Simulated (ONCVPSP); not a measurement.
**An ONCV potential for germanium, from input to tests**

Do these settings give a usable potential? It is generated, then checked for transferability, scattering, ghosts and hardness.

The numbers are computed with ONCVPSP 4.0.1 (PBE, scalar-relativistic, spin-unpolarised reference atom).

**1. The atom and the settings**

The settings as typed:

| Quantity | Value |
| --- | --- |
| element | germanium (Ge, Z = 32) |
| type | optimised norm-conserving Vanderbilt (ONCV) |
| frozen core | [Ne] |
| valence charge | 22 |
| reference configuration | 3s2 3p6 3d10 4s2 4p2 |
| partial waves | 3s+4s: rc 0.95 bohr, ncon 4, nbas 8, qcut 11 1/bohr, 2 projectors; 3p+4p: rc 1.15 bohr, ncon 4, nbas 9, qcut 13 1/bohr, 2 projectors; 3d: rc 0.70 bohr, ncon 4, nbas 9, qcut 21.7 1/bohr, 2 projectors, debl 2 Ha |
| local potential | polynomial inside 0.55 bohr (lpopt 5, dvloc0 4 Ha) |
| core correction | not asked for |

**2. The generation run**

Contents of Ge.dat:

```
# ATOM AND REFERENCE CONFIGURATION
# atsym  z   nc   nv     iexc    psfile
  Ge 32.00    3    5        4      upf
#
#   n    l    f
    1    0    2.00
    2    0    2.00
    2    1    6.00
    3    0    2.00
    3    1    6.00
    3    2   10.00
    4    0    2.00
    4    1    2.00
#
# PSEUDOPOTENTIAL AND OPTIMIZATION
# lmax
    2
#
#   l,   rc,      ep,       ncon, nbas, qcut
    0    0.95    0.00    4    8   11.00
    1    1.15    0.00    4    9   13.00
    2    0.70    0.00    4    9   21.70
#
# LOCAL POTENTIAL
# lloc, lpopt,  rc(5),   dvloc0
    4    5    0.55    4.00
#
# VANDERBILT-KLEINMAN-BYLANDER PROJECTORs
# l, nproj, debl
    0    2    3.80
    1    2    2.50
    2    2    2.00
#
# MODEL CORE CHARGE
# icmod, fcfact, rcfact
    0    0.00    0.00
#
# LOG DERIVATIVE ANALYSIS
# epsh1, epsh2, depsh
   -8.00    5.00    0.04
#
# OUTPUT GRID
# rlmax, drl
    6.00    0.01
#
# TEST CONFIGURATIONS
# ncnf
    4
# nvcnf
#   n    l    f
    5
    3    0    2.00
    3    1    6.00
    3    2   10.00
    4    0    2.00
    4    1    1.00
#
    5
    3    0    2.00
    3    1    6.00
    3    2   10.00
    4    0    2.00
    4    1    0.00
#
    5
    3    0    2.00
    3    1    6.00
    3    2   10.00
    4    0    1.00
    4    1    0.00
#
    5
    3    0    2.00
    3    1    6.00
    3    2   10.00
    4    0    1.00
    4    1    2.00
#
```

On the command line:

```bash
$ oncvpsp.x < Ge.dat > Ge.out
```

Output in Ge.out (without the consistency checks and plot data):

```text
ONCVPSP  (Optimized Norm-Conservinng Vanderbilt PSeudopotential)
scalar-relativistic version 4.0.1

#   n    l    f        energy (Ha)
    1    0    2.00    -4.0281571E+02
    2    0    2.00    -5.0412488E+01
    2    1    6.00    -4.4051811E+01
    3    0    2.00    -6.1919266E+00
    3    1    6.00    -4.2489733E+00
    3    2   10.00    -1.0771536E+00
    4    0    2.00    -4.3112376E-01
    4    1    2.00    -1.4315416E-01

Reference configufation results
  iterations    25
  all-electron total energy (Ha)   -2.09883316D+03

Begin loop to  construct optimized pseudo wave functions
and semi-local pseudopoentials for all angular momenta

Calculating optimized projector #   1

 for l=   0

    Fraction of norm inside rc  0.910601
    Optimizing pswf for qcut=  10.98 a_B^-1,  ecut=  60.32 Ha
    Residual kinetic energy error=  1.44D-04 Ha

    Energy error per electron        Cutoff
         Ha          eV             Ha
         0.01000     0.27211       39.50
         0.00100     0.02721       51.09
         0.00010     0.00272       73.87
         0.00001     0.00027      194.14

Calculating optimized projector #   2

 for l=   0

    Fraction of norm inside rc  0.041131
    Optimizing pswf for qcut=  10.98 a_B^-1,  ecut=  60.32 Ha
    Residual kinetic energy error=  7.36D-05 Ha

    Energy error per electron        Cutoff
         Ha          eV             Ha
         0.01000     0.27211       27.76
         0.00100     0.02721       46.86
         0.00010     0.00272       58.69
         0.00001     0.00027      135.70

Calculating optimized projector #   1

 for l=   1

    Fraction of norm inside rc  0.954635
    Optimizing pswf for qcut=  12.99 a_B^-1,  ecut=  84.34 Ha
    Residual kinetic energy error=  1.71D-07 Ha

    Energy error per electron        Cutoff
         Ha          eV             Ha
         0.01000     0.27211       45.91
         0.00100     0.02721       56.87
         0.00010     0.00272       66.11
         0.00001     0.00027       73.47

Calculating optimized projector #   2

 for l=   1

    Fraction of norm inside rc  0.030765
    Optimizing pswf for qcut=  12.99 a_B^-1,  ecut=  84.34 Ha
    Residual kinetic energy error=  2.22D-08 Ha

    Energy error per electron        Cutoff
         Ha          eV             Ha
         0.01000     0.27211       31.42
         0.00100     0.02721       45.01
         0.00010     0.00272       56.72
         0.00001     0.00027       66.58

   Wellstate for l =  2  n =  4
     eigenvalue =   0.9228
     asymptotic potential =   1.4228
     half-point radius =  2.7114

Calculating optimized projector #   1

 for l=   2

    Fraction of norm inside rc  0.557046
    Optimizing pswf for qcut=  21.70 a_B^-1,  ecut= 235.37 Ha
    Residual kinetic energy error=  5.63D-06 Ha

    Energy error per electron        Cutoff
         Ha          eV             Ha
         0.01000     0.27211      157.08
         0.00100     0.02721      186.78
         0.00010     0.00272      209.77
         0.00001     0.00027      229.23

Calculating optimized projector #   2

 for l=   2

    Fraction of norm inside rc  0.056326
    Optimizing pswf for qcut=  21.70 a_B^-1,  ecut= 235.37 Ha
    Residual kinetic energy error=  1.15D-06 Ha

    Energy error per electron        Cutoff
         Ha          eV             Ha
         0.01000     0.27211      129.41
         0.00100     0.02721      166.04
         0.00010     0.00272      195.56
         0.00001     0.00027      217.18

Construct Vanderbilt / Kleinmman-Bylander projectors

B matrix Hermiticity error, ll=   0
   1   2    1.0349E-03

  Orthonormal projector coefficients  3.1161E+01  4.7187E+00

B matrix Hermiticity error, ll=   1
   1   2    4.6384E-04

  Orthonormal projector coefficients  1.6614E+01  2.8250E+00

B matrix Hermiticity error, ll=   2
   1   2    3.3142E-04

  Orthonormal projector coefficients -2.3634E+01 -5.6026E+00

Pseudoatom total energy -293.915600

Diagnostic tests using Vanderbilt-Kleinman-Bylander pseudopotentials
  1 or more projectors used as specified by nproj input data

   l    rcore       rmatch      e in        delta e   norm test  slope test

   0   0.9534557   0.9824047  -6.1919266   0.0000025   1.0002971   1.0002927
   0   0.9534557   0.9824047  -0.4311238   0.0000238   1.0001028   1.0000867

   1   1.1546115   1.1896681  -4.2489733   0.0000473   1.0002419   1.0002457
   1   1.1546115   1.1896681  -0.1431542   0.0000126   1.0000952   1.0000648

   2   0.7027543   0.7240914  -1.0771536  -0.0000170   1.0002394   1.0002177
   2   0.7027543   0.7240914   0.9228464  -0.0000836   1.0005339   1.0005339

 Testing for bound ghosts
   n   l    E NL Schr. Eq   E Basis Diag.   E Cutoff

   1   0       -6.191924       -6.191913    290.02
   2   0       -0.431100       -0.145667    290.02

   2   1       -4.248926       -4.248919    297.79
   3   1       -0.143142        0.082663    297.79

   3   2       -1.077171       -1.038808    896.36

 Testing for highly-localized positive-energy ghosts
       l    <radius>/rc     E Basis Diag.   E Cutoff

Test configuration 0

   n   l     f        eae           eps        diff
   1   0  2.0000 -402.81570560
   2   0  2.0000  -50.41248757
   2   1  6.0000  -44.05181077
   3   0  2.0000   -6.19192659   -6.19192413    2.46D-06
   3   1  6.0000   -4.24897334   -4.24892608    4.73D-05
   3   2 10.0000   -1.07715362   -1.07717063   -1.70D-05
   4   0  2.0000   -0.43112376   -0.43109998    2.38D-05
   4   1  2.0000   -0.14315416   -0.14314154    1.26D-05

    Total energies and differences
      AE_ref= -2.09883316D+03  AE_tst= -2.09883316D+03  dif=  0.00D+00
      PS_ref= -2.93915600D+02  PS_tst= -2.93915600D+02  dif=  1.53D-12
      PSP excitation error= -1.53D-12

Test configuration 1

   n   l     f        eae           eps        diff
   1   0  2.0000 -403.15060002
   2   0  2.0000  -50.74465659
   2   1  6.0000  -44.38432619
   3   0  2.0000   -6.52362329   -6.52355721    6.61D-05
   3   1  6.0000   -4.58069972   -4.58057404    1.26D-04
   3   2 10.0000   -1.40818962   -1.40820057   -1.10D-05
   4   0  2.0000   -0.72980429   -0.72976980    3.45D-05
   4   1  1.0000   -0.41315242   -0.41312747    2.49D-05

    Total energies and differences
      AE_ref= -2.09883316D+03  AE_tst= -2.09855959D+03  dif=  2.74D-01
      PS_ref= -2.93915600D+02  PS_tst= -2.93642012D+02  dif=  2.74D-01
      PSP excitation error= -1.79D-05

Test configuration 2

   n   l     f        eae           eps        diff
   1   0  2.0000 -403.55957955
   2   0  2.0000  -51.14734444
   2   1  6.0000  -44.78776752
   3   0  2.0000   -6.92516083   -6.92497287    1.88D-04
   3   1  6.0000   -4.98220147   -4.98191948    2.82D-04
   3   2 10.0000   -1.80786425   -1.80789181   -2.76D-05
   4   0  2.0000   -1.07491036   -1.07485707    5.33D-05

    Total energies and differences
      AE_ref= -2.09883316D+03  AE_tst= -2.09799220D+03  dif=  8.41D-01
      PS_ref= -2.93915600D+02  PS_tst= -2.93074586D+02  dif=  8.41D-01
      PSP excitation error= -6.13D-05

Test configuration 3

   n   l     f        eae           eps        diff
   1   0  2.0000 -404.08879965
   2   0  2.0000  -51.66384468
   2   1  6.0000  -45.30535013
   3   0  2.0000   -7.44173834   -7.44138110    3.57D-04
   3   1  6.0000   -5.49827965   -5.49786390    4.16D-04
   3   2 10.0000   -2.31871468   -2.31902940   -3.15D-04
   4   0  1.0000   -1.48670540   -1.48660533    1.00D-04

    Total energies and differences
      AE_ref= -2.09883316D+03  AE_tst= -2.09671363D+03  dif=  2.12D+00
      PS_ref= -2.93915600D+02  PS_tst= -2.91795949D+02  dif=  2.12D+00
      PSP excitation error= -1.29D-04

Test configuration 4

   n   l     f        eae           eps        diff
   1   0  2.0000 -403.21702464
   2   0  2.0000  -50.80837881
   2   1  6.0000  -44.44803262
   3   0  2.0000   -6.58942677   -6.58933198    9.48D-05
   3   1  6.0000   -4.64628796   -4.64622081    6.71D-05
   3   2 10.0000   -1.47187159   -1.47207026   -1.99D-04
   4   0  1.0000   -0.76580823   -0.76576069    4.75D-05
   4   1  2.0000   -0.44188817   -0.44186373    2.44D-05

    Total energies and differences
      AE_ref= -2.09883316D+03  AE_tst= -2.09823926D+03  dif=  5.94D-01
      PS_ref= -2.93915600D+02  PS_tst= -2.93321677D+02  dif=  5.94D-01
      PSP excitation error= -2.47D-05
```

Wall time 3.5 s (1 thread, shared host).

All-electron and pseudo partial waves u(r) = r·R(r), from the program's wave files:

| r (bohr) | 3d AE | 3d PS |
| --- | --- | --- |
| 0.057 | 0.0466 | 0.0149 |
| 0.115 | 0.2212 | 0.1082 |
| 0.172 | 0.4560 | 0.3054 |
| 0.230 | 0.6894 | 0.5775 |
| 0.288 | 0.8802 | 0.8475 |
| 0.345 | 1.0155 | 1.0465 |
| 0.402 | 1.1008 | 1.1550 |
| 0.460 | 1.1436 | 1.1877 |
| 0.518 | 1.1513 | 1.1735 |
| 0.575 | 1.1339 | 1.1404 |
| 0.632 | 1.0994 | 1.0999 |
| 0.690 | 1.0526 | 1.0524 |
| 0.747 | 0.9999 | 0.9996 |
| 0.805 | 0.9424 | 0.9422 |
| 0.862 | 0.8847 | 0.8845 |
| 0.920 | 0.8262 | 0.8260 |
| 0.977 | 0.7700 | 0.7698 |
| 1.035 | 0.7149 | 0.7148 |
| 1.092 | 0.6633 | 0.6632 |
| 1.150 | 0.6137 | 0.6135 |
| 1.208 | 0.5670 | 0.5668 |
| 1.265 | 0.5240 | 0.5238 |
| 1.322 | 0.4838 | 0.4837 |
| 1.380 | 0.4459 | 0.4458 |
| 1.438 | 0.4106 | 0.4105 |
| 1.495 | 0.3785 | 0.3785 |

**3. The configuration tests of the same run**

Energies count from the reference configuration 3s2 3p6 3d10 4s2 4p2; the error is all-electron less pseudo.

| valence configuration | charge | ΔE all-electron (eV) | error AE − PS (meV) |
| --- | --- | --- | --- |
| 3s2 3p6 3d10 4s2 4p1 | +1 | 7.444 | -0.5 |
| 3s2 3p6 3d10 4s2 4p0 | +2 | 22.883 | -1.7 |
| 3s2 3p6 3d10 4s1 4p0 | +3 | 57.675 | -3.5 |
| 3s2 3p6 3d10 4s1 4p2 | +1 | 16.161 | -0.7 |

**4. Logarithmic derivatives**

Taken from the files of the generation run. The phase is arctan(r·R′/R) of the radial function R, unwrapped, with energies in Ha. A pole is an energy at which the radial function vanishes at the test radius. The pseudo phase is shifted by a multiple of π to meet the all-electron one at the reference energy. Levels narrower than the energy grid can be missing from the poles. The last column is the largest difference on the grid between −0.5 and +0.5 Ha.

| channel | radius (bohr) | reference (Ha) | poles AE | poles PS | window around the reference with phases within 0.05 rad (Ha) | largest difference near zero (rad) |
| --- | --- | --- | --- | --- | --- | --- |
| s | 0.96 | -0.43 | -4.51 | -4.51 | the whole range | 0.000 |
| p | 1.17 | -0.14 | -3.63 | -3.63 | the whole range | 0.000 |
| d | 0.71 | -1.08 | 4.61 | 4.61 | the whole range | 0.000 |

Phases (rad) along the scan:

| E (Ha) | s AE | s PS | d AE | d PS |
| --- | --- | --- | --- | --- |
| -7.96 | -0.092 | -0.092 | 0.855 | 0.855 |
| -7.24 | -0.787 | -0.787 | 0.770 | 0.770 |
| -6.52 | -1.185 | -1.185 | 0.660 | 0.660 |
| -5.80 | -1.387 | -1.387 | 0.515 | 0.515 |
| -5.08 | -1.506 | -1.506 | 0.324 | 0.324 |
| -4.36 | -1.586 | -1.586 | 0.082 | 0.082 |
| -3.64 | -1.646 | -1.647 | -0.200 | -0.200 |
| -2.92 | -1.697 | -1.697 | -0.485 | -0.485 |
| -2.20 | -1.744 | -1.744 | -0.734 | -0.734 |
| -1.48 | -1.789 | -1.789 | -0.931 | -0.931 |
| -0.76 | -1.836 | -1.836 | -1.082 | -1.082 |
| -0.04 | -1.888 | -1.888 | -1.198 | -1.198 |
| 0.68 | -1.949 | -1.949 | -1.289 | -1.289 |
| 1.40 | -2.024 | -2.024 | -1.361 | -1.361 |
| 2.12 | -2.121 | -2.122 | -1.421 | -1.421 |
| 2.84 | -2.254 | -2.255 | -1.471 | -1.471 |
| 3.56 | -2.443 | -2.445 | -1.515 | -1.515 |
| 4.28 | -2.715 | -2.720 | -1.554 | -1.554 |
| 5.00 | -3.074 | -3.084 | -1.590 | -1.590 |

**5. Plane-wave cutoff and ghosts**

Read off the output, the cutoffs (Ha) at which the residual kinetic energy of the hardest occupied pseudo-wave falls to 1 and 0.1 mHa per electron: 187 Ha and 210 Ha.

The program's own ghost test: no bound ghost flagged; no localised positive-energy state flagged.

Cutoff (Ha) at which the first wave of each channel reaches a given error (Ha per electron):

```
  error      s     p      d
1.0e-02   39.5  45.9  157.1
3.2e-03   46.1  51.4  173.6
1.0e-03   51.1  56.9  186.8
3.2e-04   56.2  61.7  199.2
1.0e-04   73.9  66.1  209.8
3.2e-05  167.5  69.9  219.2
1.0e-05  194.1  73.5  229.2
```

**6. Results**

| quantity | value |
| --- | --- |
| cutoffs for 1 and 0.1 mHa per electron, occupied waves | 187 Ha and 210 Ha |
| bound ghosts | none found |
| GHOST(+) flags | none at low energy |
| largest test error (AE − PS) | -3.5 meV, for 3s2 3p6 3d10 4s1 4p0 |
| largest phase difference near zero energy, channels read | 0.000 rad |

By total energies transferability is very good: the largest error is 3.5 meV on 57.7 eV, for 3s2 3p6 3d10 4s1 4p0. It counts as very hard, with 187 Ha needed at the looser tolerance. At the looser tolerance the 3d wave is the slowest; 3p needs 57 Ha. It is free of bound ghosts as far as tested. Near zero energy the phases of the channels with partial waves agree within 0.001 rad. These are tests on the free atom; a crystal test is still owed.
